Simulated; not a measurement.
# Two self-consistent states of VAs, blende type

An SCF can end in more than one state. Here VAs, blende type, a borrowed structure type, volume estimated, is run from each state found earlier: which lies lowest, and what else changes?

Program: an electronic-structure code. Level of theory: DFT, LDA, with U_eff = 5.74 eV on V d, plane waves, PAW. These are calculated values, not measurements.

## 1. The system as given

It takes space group F-43m (No. 216, cubic). The conventional cell has a = 5.687 Å, b = 5.687 Å, c = 5.687 Å, α = 90.00°, β = 90.00°, γ = 90.00°. V (site symmetry -43m) is surrounded by 4 As at 2.46 Å. As (site symmetry -43m) is surrounded by 4 V at 2.46 Å.

In its conventional cell, by symmetry (the run takes the cell typed in the input):

```cif
data_structure
_symmetry_space_group_name_H-M 'F-43m'
_symmetry_Int_Tables_number 216
_cell_length_a 5.6867
_cell_length_b 5.6867
_cell_length_c 5.6867
_cell_angle_alpha 90.000
_cell_angle_beta 90.000
_cell_angle_gamma 90.000
_cell_volume 183.90
loop_
_atom_site_label
_atom_site_type_symbol
_atom_site_symmetry_multiplicity
_atom_site_Wyckoff_symbol
_atom_site_fract_x
_atom_site_fract_y
_atom_site_fract_z
_atom_site_occupancy
V1 V 4 a 0.00000 0.00000 0.00000 1
As1 As 4 c 0.75000 0.75000 0.25000 1
```

The states: A, V1 up, V2 down (collinear spin); B, V1 up, V2 up, As3 down, As4 down (collinear spin). Each run reads its own saved solution as saved_state.

## 2. State A: the run

Contents of input.yaml:

```yaml
crystal:
  lattice:
    - [2.84333928, 2.84333928, 0.0]
    - [-2.84333928, 2.84333928, 0.0]
    - [0.0, 0.0, 5.68667856]
  atoms:
    - { symbol: V, position: [0.0, 0.0, 0.0], spin: 2.0 }
    - { symbol: V, position: [0.5, 0.5, 0.5], spin: -2.0 }
    - { symbol: As, position: [0.5, 0.0, 0.25] }
    - { symbol: As, position: [0.0, 0.5, 0.75] }
  symmetry: { detect: false, time_reversal: true }
kpoints:
  mp_grid: { grid: [5, 5, 3], shift: [0.5, 0.5, 0.5] }
magnetization:
  spin_polarized: true
scf:
  occupations: { method: fermi_dirac, width: 0.0233 }
  lower_state_search: "off"
  max_iter: 200
hamiltonian:
  pseudopotentials: { kind: paw }
  xc: lda
  hubbard:
    projectors: all-electron-ortho-atomic
    sites: [{ species: V, l: d, u_eff: 5.74 }]
basis:
  ecutwfc: 420
  fft_grid_basis: typed
output:
  forces: true
  stress: true
  eigenvalues: true
  bader: true
  populations: true
  elf: true
  write_potential: true
  volumetric_format: npy
  dos:
    e_range: [-12, 8]
    de: 0.05
    projected: { site_lists: { As: [As], V: [V] } }
checkpoint:
  read: saved_state
```

## 4. Run from state B

input.yaml: that of step 2 with these lines changed.

```diff
@@ -7,3 +7,3 @@
     - { symbol: V, position: [0.0, 0.0, 0.0], spin: 2.0 }
-    - { symbol: V, position: [0.5, 0.5, 0.5], spin: -2.0 }
+    - { symbol: V, position: [0.5, 0.5, 0.5], spin: 2.0 }
     - { symbol: As, position: [0.5, 0.0, 0.25] }
@@ -13,2 +13,10 @@
   mp_grid: { grid: [5, 5, 3], shift: [0.5, 0.5, 0.5] }
+  band_path:
+    path:
+      - [0.75, 0.0, 0.0]
+      - [0.0, 0.0, 0.0]
+      - [0.5, 0.0, 0.5]
+      - [0.75, 0.25, 0.0]
+      - [0.5, 0.5, 0.0]
+    npoints: 13
 magnetization:
```

(Steps that only read results are left out.)

**Question.** What will these runs give? Wanted: for each run, free energy; largest site moment; size of the net moment; gap; pressure; largest force.

The runs gave:

| state | free energy (meV/atom) | largest site moment (μB) | size of the net moment (μB/cell) | gap (eV) | pressure (GPa) | largest force (eV/Å) | SCF cycles |
| --- | --- | --- | --- | --- | --- | --- | --- |
| A | 26.5 | 2.35 | 0.00 | metal | 6.1 | 0.16 | 9 |
| B | 0.0 | 2.21 | 4.00 | half-metal | 5.1 | 0.26 | 43 |

**Reading.** State B lies lowest, 26.5 meV per atom under state A. They differ in kind: A is a metal, B is a half-metal. At the same volume their pressures differ by 1.1 GPa. Every run converged, so convergence alone does not show that a state is the lowest.

Keep in mind: the k mesh is coarse for a cell without a gap.

Cost: of two timed runs behind this (inputs of 4 atoms), the shorter needed 71 s of wall time and the longer 5.4 min, on one thread (processor not recorded). The program was a development build.
